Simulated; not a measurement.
# A two-dimensional sheet of ZnO of the honeycomb type: a line through a two-coordinate scan, part 2 of 2

One line of a two-coordinate grid on a two-dimensional sheet of ZnO of the honeycomb type (2 atoms in the cell): buckling: height of Zn1 above O2 is varied, at lattice constant a of the sheet (both vectors scaled alike) = 3.150 Å.

DFT PBE+D3(BJ), scalar-relativistic, plane waves, PAW.

## 7. Grid point (3.150 Å, 0.571 Å)

Input file input.yaml:

```yaml
crystal:
  lattice:
    - [3.15, 0.0, 0.0]
    - [-1.575, 2.7279800219, 0.0]
    - [0.0, 0.0, 28.0]
  atoms:
    - { symbol: Zn, position: [0.3333333333, 0.6666666667, 0.5101964286] }
    - { symbol: O, position: [0.6666666667, 0.3333333333, 0.4898035714] }
  periodic: [true, true, false]
basis:
  ecutwfc: 420
kpoints:
  mp_grid: { grid: [9, 9, 1] }
hamiltonian:
  xc: pbe
  pseudopotentials: { kind: paw, paw: { folder: soft_1 } }
  dispersion: d3bj
scf:
  occupations: { method: gaussian, width: 0.02 }
output:
  forces: true
  stress: true
  eigenvalues: true
  write_density: true
  write_potential: true
  elf: true
  volumetric_format: npy
```

Launch:

```console
dft run input.yaml --threads 1 --pin off --max-ram 3072MiB --backend cpu --events-out ev --progress --plain --runs-dir out
```

Output:

```text
Warning: RAYON_NUM_THREADS=1 ignored (pool sized by the plan → 1); use --threads N
Engine: dft, aarch64-unknown-linux-gnu
Pseudopotentials: kind: paw
Pseudopotential: Zn, paw, valence charge 12, recommended cutoff 420 eV (normal), <dir>
Pseudopotential: O, paw, valence charge 6, recommended cutoff 420 eV (normal), <dir>
Functional definition: PBE
  parameter kappa = 0.804
  parameter beta = 0.06672455060314922
  exchange = pbe_x(kappa = kappa, mu = beta*pi^2/3)
  correlation = pbe_c(beta = beta)
Crystal: 2 atoms, lattice volume = 240.608 Å³
Basis set: ecut = 420 eV, 4665 PW (Γ), exchange–correlation on 48×48×384 points (8 copies of the dense FFT grid, shifted against one another)
Bands: 13, of which v1, the nominal top of the filled ones, is band 9 counted from 1 (8 counted from 0)
Symmetry: 6 space group operations
Space group: P3m1 (ITA 156), of the structure as read, at distance tolerance 6.2e-5 Å
k-points: 12 of 81 (time reversal used)
Non-local potential: Zn, projectors of the file, l = 0: 2, l = 1: 2, l = 2: 3, l = 3: 1
Non-local potential: O, projectors of the file, l = 0: 2, l = 1: 2, l = 2: 1
PAW form: soft (Blöchl's): semilocal exchange-correlation on the pseudo side does not see the compensation charge
PAW one-centre angular grid: Zn, 590 points (default); XC on 64 Gauss nodes
PAW one-centre angular grid: O, 110 points (default); XC on 64 Gauss nodes
Initial density: superposition of atomic densities (neutral atoms: chi_scale 0, normalization atom)
Initial wavefunctions: pseudopotential atomic-orbital guess
Functional: x = pbe(κ = 0.804, μ = 0.2195149727645171), c = pbe(β = 0.06672455060314922)
SCF iter   1: F=—  HF=-3888.390511 eV  |F-HF|=—  |Δ(HF+E_count)|=         —  Δρ=5.27e-2  dr2=9.66e0  ethr=3.10e-3  ⟨swp⟩=9.2  Hψ=1354  notcnv=0
preconditioner: auto → none  [insulator: Δε(μ)=2.643 eV  Ē_g=13.041 eV  σ=0.020 eV  W_gap=1.00  n_scr=14 (ndim 8)  ℏωp=10.2 eV  f_vac=0.832  D(μ)=0.00/eV (n_scr^D=0)  ε∞_Penn≈1.6]
SCF iter   2: F=—  HF=-3889.536255 eV  |F-HF|=—  |Δ(HF+E_count)|=    1.15e0  Δρ=8.39e-2  dr2=3.50e1  ethr=3.10e-3  ⟨swp⟩=6.1  Hψ=654  notcnv=0  recentre
preconditioner: auto → LDOS  [insulator: Δε(μ)=0.032 eV  Ē_g=9.351 eV  σ=0.020 eV  W_gap=0.67  n_scr=14 (ndim 8)  ℏωp=10.2 eV  f_vac=0.844  D(μ)=1.78/eV (n_scr^D=10)  ε∞_Penn≈2.2  β→1.0]
SCF iter   3: F=—  HF=-3886.425782 eV  |F-HF|=—  |Δ(HF+E_count)|=    3.11e0  Δρ=1.82e-2  dr2=1.68e0  ethr=3.10e-3  ⟨swp⟩=4.4  Hψ=554  notcnv=0
SCF iter   4: F=—  HF=-3886.083037 eV  |F-HF|=—  |Δ(HF+E_count)|=   3.43e-1  Δρ=3.70e-3  dr2=3.66e-2  ethr=3.10e-3  ⟨swp⟩=4.2  Hψ=451  notcnv=0
SCF iter   5: F=—  HF=-3886.071490 eV  |F-HF|=—  |Δ(HF+E_count)|=   1.15e-2  Δρ=2.08e-3  dr2=6.11e-3  ethr=2.04e-4  ⟨swp⟩=4.3  Hψ=538  notcnv=0
SCF iter   6: F=—  HF=-3886.070010 eV  |F-HF|=—  |Δ(HF+E_count)|=   1.48e-3  Δρ=1.17e-3  dr2=1.90e-3  ethr=3.39e-5  ⟨swp⟩=4.1  Hψ=382  notcnv=0
SCF iter   7: F=—  HF=-3886.069339 eV  |F-HF|=—  |Δ(HF+E_count)|=   6.71e-4  Δρ=3.61e-4  dr2=1.73e-4  ethr=1.05e-5  ⟨swp⟩=2.8  Hψ=324  notcnv=0
SCF iter   8: F=—  HF=-3886.069292 eV  |F-HF|=—  |Δ(HF+E_count)|=   4.70e-5  Δρ=9.05e-5  dr2=1.11e-5  ethr=9.62e-7  ⟨swp⟩=3.4  Hψ=342  notcnv=0
SCF iter   9: F=—  HF=-3886.069274 eV  |F-HF|=—  |Δ(HF+E_count)|=   1.76e-5  Δρ=7.46e-6  dr2=2.92e-7  ethr=6.15e-8  ⟨swp⟩=3.5  Hψ=365  notcnv=0
iter 10 met the thresholds in force, and the SCF goes on: an eigenvalue changes by 21.06 meV, over its tolerance of 10.00 meV (output.eigenvalues, Limitations)
SCF iter  10: F=-3886.069275 eV  HF=-3886.069275 eV  |F-HF|=4.33e-9  |Δ(HF+E_count)|=   5.50e-7  Δρ=2.88e-6  dr2=4.15e-8  ethr=5.56e-10  ⟨swp⟩=20.1  Hψ=1966  notcnv=0
SCF iter  11: F=-3886.069275 eV  HF=-3886.069275 eV  |F-HF|=3.60e-9  |Δ(HF+E_count)|=   2.05e-8  Δρ=5.44e-7  dr2=5.61e-10  ethr=2.30e-10  ⟨swp⟩=11.3  Hψ=1366  notcnv=0
SCF 1 converged in 11 iterations: F = -3886.069275 eV  dr2 = 5.61e-10
WARN: The output density's exchange-correlation potential varies sharply where the density is thin. Do not read a vacuum level from v_tot or v_xc, or from such a field of the output density. On a cell that repeats whose density bears no net charge and no dipole along the vacuum's axis use v_es (v_loc + v_h of the components); under efield.dipole_correction with no amplitude use v_es + v_field, which holds any external_charges[].barrier, or the levels of the report's work_function block, which leave it out; under a non-zero efield.amplitude the vacuum is tilted and has no level; on a cell that repeats and bears such a dipole with no correction it is tilted too, and efield.dipole_correction with no amplitude gives each side of its ramp a level where efield: is served; in a cell that repeats whose density bears a net charge (total_charge, or a fill off its count) it is curved and has none; of a slab under crystal.periodic whose density bears no net charge use v_es, which has a level on each side, short of where the two are joined; of another it falls or rises all the way out and has none; of a slab beside external_charges read slab_vacuum_level instead, which it has where they leave it neutral. The grid or the basis barely resolves most such structure, and the values can differ between equally converged runs; as a rule a tighter scf.convergence.dr2_threshold does not remove it. Where the density itself ripples (under the LDA too) a higher basis.ecutwfc lessens it. The files hold the spikes' plane waves up to the density's cutoff. Files: v_tot_of_output_density and the like, and their columns of v_z.tsv (output.write_potential); v_xc_of_output_density and the like, and their columns of v_comp_z.tsv (output.write_potential_components). Measured: with its Gaussian average of σ = 0.25 Å subtracted twice, the exchange-correlation potential is over 0.1 eV at 3 of the grid points where the equally averaged density (valence and model cores) is under 1e-3 e/Å³, and 0.164 eV at the most among them, at an averaged density of 1.1e-7 e/Å³. The input density's (outcome.potential() and, of a run that writes arrays, v_tot and v_xc) is over 0.1 eV, so measured, at 6 points of its own thin density, 0.199 eV at the most. See output.write_potential in the manual, Limitations
SCF converged after 11 iterations
an eigenvalue changed by more than its tolerance at an iteration that met the thresholds in force, so the SCF went on 1 time: the last check found none over its tolerance
Free energy (F): -3886.069275 eV
Harris-Foulkes:  -3886.069275 eV  (|F-HF|=3.60e-9)
Internal energy: -3886.069275 eV  (E = F + TS)
E sigma→0 (E₀):  -3886.069275 eV
Fermi energy:    -4.784905 eV
--- Per-component energies (eV) ---
  E_band       = -196.041541
  E_kinetic    = 313.463812
  E_local      = -24108.960408  (includes V_loc(G=0)·N_el)
  E_nonlocal   = 875.350291
  E_hartree    = 11664.390779
  E_xc         = -148.547538
  E_vxc        = -140.329582  (∫ρ·V_xc dr)
  E_paw        = -2061.112257  (= ΣΔE_a)
  E_vpaw       = -464.347142  (= ΣTr[D̂ρ^β])
  E_aug_tail   = 0.000519  (compensation charges beyond the density's cutoff)
  E_ewald      = 9579.520422
  E_disp       = -0.174894  (pairwise vdW)
  E_smearing   = -0.000000  (= −TS)
  E_closure    = -0.000000  (closes the sum)
  Σ components = -3886.069275   (vs F -3886.069275, Δ=0.00e0)
--- Forces (eV/Å), atoms counted from 1 ---
  atom   1  Zn    -0.00000000     0.00000000    -1.63978668
  atom   2  O      0.00000000     0.00000000     1.63979974
  max |Σ_I F_I| component: 1.31e-5 eV/Å
--- 2D stress c σ (N/m, compression-positive) ---
        1.843126       0.000000       0.000000
        0.000000       1.843126       0.000000
        0.000000       0.000000       0.000000
  P = ½ c Tr σ = 1.8431 N/m
--- Band table (eV; the first three rows and the last of 12) ---
  k-point 0: bands = ["-22.9178", "-11.4410", "-11.4410", "-10.7773", "-10.2937", "-10.2937", "-8.3926", "-5.3406", "-5.3406", "-4.2295", "-1.7768 (-1.7936°)", "-1.1360", "-0.1602"]
  k-point 1: bands = ["-22.8551", "-11.4757", "-11.3809", "-10.7462", "-10.3272", "-10.2931", "-8.2301", "-5.8739", "-5.4990", "-3.9327", "-1.4864 (-1.5106°)", "-0.8513", "0.1379"]
  k-point 2: bands = ["-22.6931", "-11.5115", "-11.2255", "-10.6886", "-10.3680", "-10.2793", "-7.9273", "-6.8079", "-5.9058", "-3.3602", "-0.6967 (-0.7321°)", "-0.0524", "0.9678"]
  k-point 11: bands = ["-22.2913", "-11.0773", "-10.6787", "-10.6715", "-10.2765", "-9.7192", "-9.3149", "-8.3895", "-6.4780", "-0.5995", "1.7971", "2.8504", "4.7811"]
  ° read free of the cell's end (the report's vacuum.weakly_bound_levels)
```

Run time: 8.9 s. Hardware: 1 thread of Arm Neoverse V1, shared host; peak memory 0.39 GiB.

From the log: gap on the mesh 1.11 eV; ionisation potential 3.67 eV (top face), 7.01 eV (bottom face); electron affinity 2.56 eV (top face), 5.90 eV (bottom face).

Plane-averaged electrostatic potential energy of an electron across the slab, counted from the valence-band top:

z (Å), V (eV) and a bar:
```
     7.88       7.01 ##############################
     8.17       7.01 ##############################
     8.46       7.01 ##############################
     8.75       7.01 ##############################
     9.04       7.01 ##############################
     9.33       7.01 ##############################
     9.62       7.01 ##############################
     9.92       7.01 ##############################
    10.21       7.01 ##############################
    10.50       7.01 ##############################
    10.79       7.01 ##############################
    11.08       7.01 ##############################
    11.38       7.00 ##############################
    11.67       6.99 ##############################
    11.96       6.96 ##############################
    12.25       6.86 ##############################
    12.54       6.60 #############################
    12.83       5.86 ############################
    13.12       3.13 ########################
    13.42      -2.65 ################
    13.71      -9.70 ######
    14.00     -14.13 
    14.29     -13.28 #
    14.58      -9.13 #######
    14.88      -3.65 ###############
    15.17       0.97 #####################
    15.46       2.52 ########################
    15.75       3.13 ########################
    16.04       3.42 #########################
    16.33       3.55 #########################
    16.62       3.62 #########################
    16.92       3.64 #########################
    17.21       3.66 #########################
    17.50       3.66 #########################
    17.79       3.67 #########################
    18.08       3.67 #########################
    18.38       3.67 #########################
    18.67       3.67 #########################
    18.96       3.67 #########################
    19.25       3.67 #########################
    19.54       3.67 #########################
    19.83       3.67 #########################
    20.12       3.67 #########################
```

Density in a lattice plane of the grid's cell (edges 3.15 and 28.00 Å, at 0.333 of the third edge), which holds O.

Values in e/Å³, 12 rows by 6 columns:
```
0.00 0.00 0.00 0.00 0.00 0.00
0.00 0.00 0.00 0.00 0.00 0.00
0.00 0.00 0.00 0.00 0.00 0.00
0.00 0.00 0.00 0.00 0.00 0.00
0.00 0.00 0.00 0.00 0.00 0.00
0.39 0.36 0.42 1.93 5.40 2.00
0.00 0.00 0.00 0.00 0.00 0.00
0.00 0.00 0.00 0.00 0.00 0.00
0.00 0.00 0.00 0.00 0.00 0.00
0.00 0.00 0.00 0.00 0.00 0.00
0.00 0.00 0.00 0.00 0.00 0.00
0.00 0.00 0.00 0.00 0.00 0.00
```
Columns run along the first of these edges and rows up along the second, over one cell in 6 and 12 even steps from the bottom left corner. Atoms in the plane (fractional): O at (0.67, 0.49).

ELF in the same plane.

Values, 12 rows by 6 columns:
```
0.00 0.00 0.00 0.00 0.00 0.00
0.00 0.00 0.00 0.00 0.00 0.00
0.00 0.00 0.00 0.00 0.00 0.00
0.00 0.00 0.00 0.00 0.00 0.00
0.04 0.05 0.04 0.04 0.03 0.03
0.22 0.14 0.26 0.79 0.55 0.78
0.01 0.00 0.01 0.03 0.05 0.03
0.00 0.00 0.00 0.00 0.00 0.00
0.00 0.00 0.00 0.00 0.00 0.00
0.00 0.00 0.00 0.00 0.00 0.00
0.00 0.00 0.00 0.00 0.00 0.00
0.00 0.00 0.00 0.00 0.00 0.00
```
Columns run along the first of these edges and rows up along the second, over one cell in 6 and 12 even steps from the bottom left corner. Atoms in the plane (fractional): O at (0.67, 0.49).

Both are smooth fields of the valence electrons: close to the nuclei they are not physical.

Outside the cores ELF peaks at 0.84 beside O, off the lines to its neighbours, 0.6 Å from O.

## 8. Point (3.150 Å, 0.857 Å)

Input file input.yaml:

```yaml
crystal:
  lattice:
    - [3.15, 0.0, 0.0]
    - [-1.575, 2.7279800219, 0.0]
    - [0.0, 0.0, 28.0]
  atoms:
    - { symbol: Zn, position: [0.3333333333, 0.6666666667, 0.5153035714] }
    - { symbol: O, position: [0.6666666667, 0.3333333333, 0.4846964286] }
  periodic: [true, true, false]
basis:
  ecutwfc: 420
kpoints:
  mp_grid: { grid: [9, 9, 1] }
hamiltonian:
  xc: pbe
  pseudopotentials: { kind: paw, paw: { folder: soft_1 } }
  dispersion: d3bj
scf:
  occupations: { method: gaussian, width: 0.02 }
output:
  forces: true
  stress: true
  eigenvalues: true
```

Launch:

```console
dft run input.yaml --threads 1 --pin off --max-ram 3072MiB --backend cpu --events-out ev --progress --plain --runs-dir out
```

Output, shortened:

```text
Warning: RAYON_NUM_THREADS=1 ignored (pool sized by the plan → 1); use --threads N
[...]
[... 4 set-up lines as earlier in the session ...]
[...]
Crystal: 2 atoms, lattice volume = 240.608 Å³
Basis set: ecut = 420 eV, 4665 PW (Γ), exchange–correlation on 48×48×384 points (8 copies of the dense FFT grid, shifted against one another)
Bands: 13, of which v1, the nominal top of the filled ones, is band 9 counted from 1 (8 counted from 0)
[... 2 set-up lines as earlier in the session ...]
k-points: 12 of 81 (time reversal used)
[...]
SCF iter   1: F=—  HF=-3887.995904 eV  |F-HF|=—  |Δ(HF+E_count)|=         —  Δρ=5.32e-2  dr2=1.28e1  ethr=3.10e-3  ⟨swp⟩=9.4  Hψ=1398  notcnv=0
[...]
SCF iter  15: F=-3885.391015 eV  HF=-3885.391015 eV  |F-HF|=2.16e-8  |Δ(HF+E_count)|=   2.59e-8  Δρ=2.07e-6  dr2=2.81e-8  ethr=5.56e-10  ⟨swp⟩=11.7  Hψ=1288  notcnv=0
[...]
SCF converged after 15 iterations
Free energy (F): -3885.391015 eV
[...]
E sigma→0 (E₀):  -3885.391015 eV
Fermi energy:    -5.354905 eV
[...]
--- Forces (eV/Å), atoms counted from 1 ---
  atom   1  Zn    -0.00000000     0.00000000    -3.12151269
  atom   2  O      0.00000000     0.00000000     3.12149157
[...]
--- 2D stress c σ (N/m, compression-positive) ---
       -1.379245       0.000000       0.000000
        0.000000      -1.379245       0.000000
        0.000000       0.000000       0.000000
  P = ½ c Tr σ = -1.3792 N/m
--- Band table (eV; the first three rows and the last of 12) ---
  k-point 0: bands = ["-22.5249", "-11.3784", "-11.3784", "-11.3024", "-10.7699", "-10.7699", "-9.0132", "-5.6370", "-5.6370", "-5.0733", "-2.4103 (-2.4243°)", "-1.7180", "-0.6611"]
[...]
  ° read free of the cell's end (the report's vacuum.weakly_bound_levels)
```

Run time: 7.9 s. Hardware: 1 thread of Arm Neoverse V1, shared host; peak memory 0.38 GiB.

Read from this run: gap on the mesh 0.56 eV (a mesh can miss band crossings, so it may be none).

## 9. The run at (3.150 Å, 1.000 Å)

Edit input.yaml of step 8 so:

```diff
@@ -6,4 +6,4 @@
   atoms:
-    - { symbol: Zn, position: [0.3333333333, 0.6666666667, 0.5153035714] }
-    - { symbol: O, position: [0.6666666667, 0.3333333333, 0.4846964286] }
+    - { symbol: Zn, position: [0.3333333333, 0.6666666667, 0.5178571429] }
+    - { symbol: O, position: [0.6666666667, 0.3333333333, 0.4821428571] }
   periodic: [true, true, false]
```

Launch:

```console
dft run input.yaml --threads 1 --pin off --max-ram 3072MiB --backend cpu --events-out ev --progress --plain --runs-dir out
```

Output, shortened:

```text
[...]
SCF converged after 16 iterations
Free energy (F): -3884.893849 eV
[...]
E sigma→0 (E₀):  -3884.893849 eV
Fermi energy:    -5.559949 eV
[...]
--- Forces (eV/Å), atoms counted from 1 ---
  atom   1  Zn    -0.00000000     0.00000000    -3.81367463
  atom   2  O      0.00000000     0.00000000     3.81365103
[...]
--- 2D stress c σ (N/m, compression-positive) ---
       -2.403021       0.000000       0.000000
        0.000000      -2.403021       0.000000
        0.000000       0.000000       0.000000
  P = ½ c Tr σ = -2.4030 N/m
--- Band table (eV; the first three rows and the last of 12) ---
  k-point 0: bands = ["-22.2812", "-11.5280", "-11.4334", "-11.4334", "-11.0238", "-11.0238", "-9.3640", "-5.6528", "-5.6528", "-5.4685", "-2.6712 (-2.6826°)", "-1.9480", "-0.8726"]
[...]
  ° read free of the cell's end (the report's vacuum.weakly_bound_levels)
```

Run time: 8.1 s. Hardware: 1 thread of Arm Neoverse V1, shared host; peak memory 0.38 GiB.

This gives gap on the mesh 0.18 eV (a mesh can miss band crossings, so it may be none).

## 10. Results

The summary covers parts 1 to 2.

```
buckling: height of Zn1 above O2 (Å)  step  energy (meV/atom)  slope (meV/atom per Å)  band gap on the k-mesh (eV)
                               0.000     3                  0                       0                         1.61
                               0.143     4                  8                     112                         1.56
                               0.286     5                 34                     273                         1.44
                               0.429     6                 90                     510                         1.29
                               0.571     7                183                     820                         1.11
                               0.714     –                326                    1183                         0.87
                               0.857     8                522                    1561                         0.56
                               1.000     9                771                    1907                         0.18
```

Energies count from the lowest point of the line. Rows without a step come from runs not printed here or follow by symmetry. Slopes come from the forces (and the stress, where the cell changes), not from differences of energies.

The highest point computed, at 1.000 Å, lies 771 meV/atom above the lowest. This is one cut through a surface in two coordinates; the map's lowest point lies off it.

These are semilocal Kohn-Sham gaps, which aren't the measured quantity. Such gaps usually fall short of the measured ones.
